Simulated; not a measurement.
**ZnBi2O6: from a guess to a relaxed structure**

Where does this trial cell of ZnBi2O6 go when cell and atoms are let free?

Program: an electronic-structure code. Level of theory: DFT PBE, scalar-relativistic, plane waves, PAW. These are calculated values, not measurements.

### 1 Starting point

It takes space group Fm-3m (No. 225, cubic). Conventional cell: a = 7.856 Å, b = 7.856 Å, c = 7.856 Å, α = 90.00°, β = 90.00°, γ = 90.00°. Around Zn (site symmetry m-3m) lie 6 O at 1.96 Å. Around Bi (site symmetry -43m) lie 12 O at 2.78 Å. Around O (site symmetry 4mm) lie 1 Zn at 1.96 Å and 4 Bi at 2.78 Å.

As a file:

```cif
data_structure
_symmetry_space_group_name_H-M 'P 1'
_symmetry_Int_Tables_number 1
_cell_length_a 5.5551
_cell_length_b 5.5551
_cell_length_c 5.5551
_cell_angle_alpha 60.000
_cell_angle_beta 60.000
_cell_angle_gamma 60.000
_cell_volume 121.22
loop_
_atom_site_label
_atom_site_type_symbol
_atom_site_fract_x
_atom_site_fract_y
_atom_site_fract_z
_atom_site_occupancy
Zn1 Zn 0.00000 0.00000 0.00000 1
Bi1 Bi 0.25000 0.25000 0.25000 1
Bi2 Bi 0.75000 0.75000 0.75000 1
O1 O 0.75000 0.25000 0.25000 1
O2 O 0.25000 0.75000 0.75000 1
O3 O 0.25000 0.75000 0.25000 1
O4 O 0.75000 0.25000 0.75000 1
O5 O 0.25000 0.25000 0.75000 1
O6 O 0.75000 0.75000 0.25000 1
```

The cell is invented: ordered vacancies on the cation sites of perovskite (Fm-3m, No. 225). The dimensions are guesses.

### 2 Probe: one point on a coarse mesh

File input.yaml:

```yaml
crystal:
  lattice:
    - [0.0, 3.92803621, 3.92803621]
    - [3.92803621, 0.0, 3.92803621]
    - [3.92803621, 3.92803621, 0.0]
  atoms:
    - { symbol: Zn, position: [0.0, 0.0, 0.0] }
    - { symbol: Bi, position: [0.25, 0.25, 0.25] }
    - { symbol: Bi, position: [0.75, 0.75, 0.75] }
    - { symbol: O, position: [0.75, 0.25, 0.25] }
    - { symbol: O, position: [0.25, 0.75, 0.75] }
    - { symbol: O, position: [0.25, 0.75, 0.25] }
    - { symbol: O, position: [0.75, 0.25, 0.75] }
    - { symbol: O, position: [0.25, 0.25, 0.75] }
    - { symbol: O, position: [0.75, 0.75, 0.25] }
basis:
  ecutwfc: 420
kpoints:
  mp_grid: { grid: [4, 4, 4] }
hamiltonian:
  xc: pbe
scf:
  occupations: { method: gaussian, width: 0.1 }
  lower_state_search: "off"
output:
  forces: true
  stress: true
  eigenvalues: true
```

Command:

```
dft run input.yaml --threads 1 --pin off --max-ram 2048MiB --backend cpu --events-out ev --progress --plain --runs-dir out
```

Standard output (excerpt; [...] marks lines left out):

```text
Warning: RAYON_NUM_THREADS=1 ignored (pool sized by the plan → 1); use --threads N
[...]
Pseudopotentials: kind: paw
Pseudopotential: Zn, paw, valence charge 12, recommended cutoff 420 eV (normal), Zn.paw
Pseudopotential: Bi, paw, valence charge 15, recommended cutoff 420 eV (normal), Bi.paw
Pseudopotential: O, paw, valence charge 6, recommended cutoff 420 eV (normal), O.paw
Functional definition: PBE
[...]
Crystal: 9 atoms, lattice volume = 121.215 Å³
Basis set: ecut = 420 eV, 2421 PW (Γ), exchange–correlation on 80×80×80 points (8 copies of the dense FFT grid, shifted against one another)
Bands: 48, of which v1, the nominal top of the filled ones, is band 39 counted from 1 (38 counted from 0)
Symmetry: 48 space group operations
[...]
Entropy (-TS):   -0.048229 eV (-5.359 meV/atom)
Fermi energy:    8.058074 eV
[...]
--- Forces (eV/Å), atoms counted from 1 ---
  atom   1  Zn    -0.00000000     0.00000000    -0.00000000
  atom   2  Bi    -0.00000000     0.00000000     0.00000000
  atom   3  Bi    -0.00000000     0.00000000     0.00000000
  atom   4  O     -0.72030637    -0.00000000    -0.00000000
  atom   5  O      0.72030637     0.00000000     0.00000000
  atom   6  O      0.00000000    -0.72030637     0.00000000
  atom   7  O     -0.00000000     0.72030637     0.00000000
  atom   8  O     -0.00000000    -0.00000000    -0.72030637
[...]
--- Stress (GPa, compression-positive) ---
      -11.913441      -0.000000       0.000000
       -0.000000     -11.913441      -0.000000
        0.000000      -0.000000     -11.913441
  P = ⅓ Tr σ = -11.9134 GPa (-119.134 kbar)
--- Band table (eV; the first three rows and the last of 8) ---
[...]
```

Wall time 3.9 s (1 thread of Arm Neoverse V1, shared host); peak memory 0.39 GiB.

From the probe: pressure -11.9 GPa, largest force 0.72 eV/Å, gap on this mesh none (metal). A guess like this is first relaxed loosely on the coarse mesh.

[end of part 1 of 4]
